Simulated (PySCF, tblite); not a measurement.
# C3H10OSSi2: geometry, infrared bands and NMR shifts

Aim: predict the infrared bands and NMR shifts of C3H10OSSi2 (`C=C([SiH2]O[SiH3])SC`).

The runs use tblite 0.8.0 and PySCF 2.14.0, with density-fitted response routines of our own; the level of theory stands in each step. All values are computed, except where a source is named. Atoms count from 0, in the outputs and in this text.

### Step 1. Starting geometry

17 atoms, charge 0, multiplicity 1; geometry from: force field or distance geometry start.

Bonds of the start (Å): C0–C1 1.33, C1–Si2 1.87, Si2–O3 1.65, O3–Si4 1.67, C1–S5 1.75, S5–C6 1.80, C0–H7 1.09, C0–H8 1.09, Si2–H9 1.48, Si2–H10 1.49, Si4–H11 1.48, Si4–H12 1.48, Si4–H13 1.48, C6–H14 1.08, C6–H15 1.11, C6–H16 1.09.

### Step 2. Geometry optimisation with GFN2-xTB

Job settings and geometry (Å):

```
{"job": {"kind": "relax", "xc": "GFN2-xTB", "basis": "xTB"}, "charge": 0, "multiplicity": 1}
C     -1.772200     1.627600    -0.458800
C     -0.672500     1.181700     0.132100
Si     1.046700     1.336200    -0.598000
O      1.613700    -0.078000    -1.224500
Si     2.254700    -1.504500    -0.652800
S     -0.746900     0.442700     1.721000
C     -1.730000    -1.027600     1.364200
H     -1.748900     2.113100    -1.429600
H     -2.753000     1.551000     0.011800
H      1.998400     1.866200     0.399900
H      0.974000     2.321900    -1.714200
H      1.226500    -2.255800     0.107000
H      2.684800    -2.327500    -1.802600
H      3.430400    -1.222600     0.202900
H     -1.289500    -1.601400     0.556400
H     -1.770700    -1.658800     2.273500
H     -2.752700    -0.752000     1.101700
```

Run with:

```bash
$ OMP_NUM_THREADS=1 python probes_run.py task.json out
```

This one command runs all jobs of the session in turn.

**Question.** This job is followed by: GFN2-xTB harmonic vibrations, gas phase; GIAO PBE0/pcSseg-1 NMR shielding, non-relativistic, gas phase. What will the session give for the following? strongest single infrared mode (GFN2-xTB); zero-point energy (GFN2-xTB); ¹³C shifts against TMS (PBE0/pcSseg-1); ¹H shifts against TMS (PBE0/pcSseg-1, means over atoms taken as alike); ²⁹Si shifts against TMS (PBE0/pcSseg-1); ¹⁷O shifts against H2O (PBE0/pcSseg-1); ³³S shifts against CS2 (PBE0/pcSseg-1).

The runs gave:

| quantity | value |
| --- | --- |
| strongest single infrared mode (GFN2-xTB) | 2272 cm⁻¹, 632 km/mol |
| zero-point energy (GFN2-xTB) | 71.6 kcal/mol |
| ¹³C shifts against TMS (PBE0/pcSseg-1) | 155.9, 120.1, 18.9 ppm |
| ¹H shifts against TMS (PBE0/pcSseg-1, means over atoms taken as alike) | 5.69, 5.36, 5.19, 5.18, 2.27 ppm |
| ²⁹Si shifts against TMS (PBE0/pcSseg-1) | -30.4, -42.2 ppm |
| ¹⁷O shifts against H2O (PBE0/pcSseg-1) | 14.2 ppm |
| ³³S shifts against CS2 (PBE0/pcSseg-1) | 39 ppm |

Relaxing lowered the energy by 0.320 eV in 148 steps; the close pair that moved most is O3–Si4, from 1.665 to 1.624 Å. The lowest mode is imaginary (24i cm⁻¹), so the xTB geometry is not a minimum. The strongest single mode, at 2272 cm⁻¹, moves mainly H9. Unscaled tight-binding wavenumbers are off by several per cent, some by more. Its intensities can rank the bands wrongly. C1 (fully substituted alkene carbon) lies farthest downfield among carbon, at 155.9 ppm; as expected for a trigonal carbon in a double bond. At PBE0/pcSseg-1: The largest span, 377 ppm, is at S5, where the paramagnetic term is -596 ppm.

Wall times with 17 atoms in the input: PBE0/pcSseg-1 NMR shielding in PySCF, 56 s, on one thread of Arm Neoverse N1. The times give a sense of scale. The hosts were shared with other jobs, which can slow a run.
